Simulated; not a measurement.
# BaWO4: the cost of one run

Method: DFT PBE+U, scalar-relativistic, plane waves, PAW.

1 further run of the same task is left out (set aside as unsound or not needed).

## Step 1: The system as given

The structure is tetragonal, space group I4_1/a (No. 88). The conventional cell has a = 5.703 Å, b = 5.703 Å, c = 12.809 Å, α = 90.00°, β = 90.00°, γ = 90.00°. Around Ba (site symmetry -4) lie 8 O at 2.78 to 2.82 Å. Around W (site symmetry -4) lie 4 O at 1.80 Å. Around O (site symmetry 1) lie 1 W at 1.80 Å.

Structure file:

```cif
data_structure
_symmetry_space_group_name_H-M 'P 1'
_symmetry_Int_Tables_number 1
_cell_length_a 7.5683
_cell_length_b 7.5683
_cell_length_c 7.5683
_cell_angle_alpha 135.736
_cell_angle_beta 135.736
_cell_angle_gamma 64.389
_cell_volume 208.27
loop_
_atom_site_label
_atom_site_type_symbol
_atom_site_fract_x
_atom_site_fract_y
_atom_site_fract_z
_atom_site_occupancy
Ba1 Ba 0.25000 0.75000 0.50000 1
Ba2 Ba 0.50000 0.50000 0.00000 1
W1 W 0.75000 0.25000 0.50000 1
W2 W 0.00000 0.00000 0.00000 1
O1 O 0.15266 0.04618 0.35517 1
O2 O 0.69100 0.79749 0.64483 1
O3 O 0.05900 0.45251 0.85517 1
O4 O 0.54749 0.40266 0.60649 1
O5 O 0.20251 0.84734 0.89351 1
O6 O 0.95382 0.30900 0.10649 1
O7 O 0.79618 0.94100 0.39351 1
O8 O 0.59734 0.20382 0.14483 1
```

It goes back to an entry of the Materials Project.

This cell was relaxed beforehand with the same method: volume 17.36 Å³/atom, gap on the mesh 4.79 eV.

## Step 2: Back to the database's cell

Input file input.yaml:

```yaml
crystal:
  lattice:
    - [-2.833365905, 2.833365905, 6.36926687]
    - [2.833365905, -2.833365905, 6.36926687]
    - [2.833365905, 2.833365905, -6.36926687]
  atoms:
    - { symbol: Ba, position: [0.25, 0.75, 0.5] }
    - { symbol: Ba, position: [0.5, 0.5, 0.0] }
    - { symbol: W, position: [0.75, 0.25, 0.5] }
    - { symbol: W, position: [0.0, 0.0, 0.0] }
    - { symbol: O, position: [0.15214477, 0.04689186, 0.35623995] }
    - { symbol: O, position: [0.69065191, 0.79590482, 0.64376005] }
    - { symbol: O, position: [0.05934809, 0.45409518, 0.85623995] }
    - { symbol: O, position: [0.54590482, 0.40214477, 0.60525291] }
    - { symbol: O, position: [0.20409518, 0.84785523, 0.89474709] }
    - { symbol: O, position: [0.95310814, 0.30934809, 0.10525291] }
    - { symbol: O, position: [0.79689186, 0.94065191, 0.39474709] }
    - { symbol: O, position: [0.59785523, 0.20310814, 0.14376005] }
basis:
  ecutwfc: 420
kpoints:
  mp_grid: { grid: [6, 6, 6] }
hamiltonian:
  xc: pbe
  hubbard: { sites: [{ species: W, l: d, u_eff: 6.2 }] }
scf:
  occupations: { method: gaussian, width: 0.02 }
output:
  forces: true
  stress: true
  eigenvalues: true
  populations: true
```

Launch:

```sh
$ dft run input.yaml --threads 4 --pin off --max-ram 10240MiB --backend cpu --events-out ev --progress --plain --runs-dir out
```

**Question.** How long does this run take on 4 threads of Arm Neoverse V1, shared host, and how much memory does it need?

About 15 s, with a peak of 1.1 GiB.
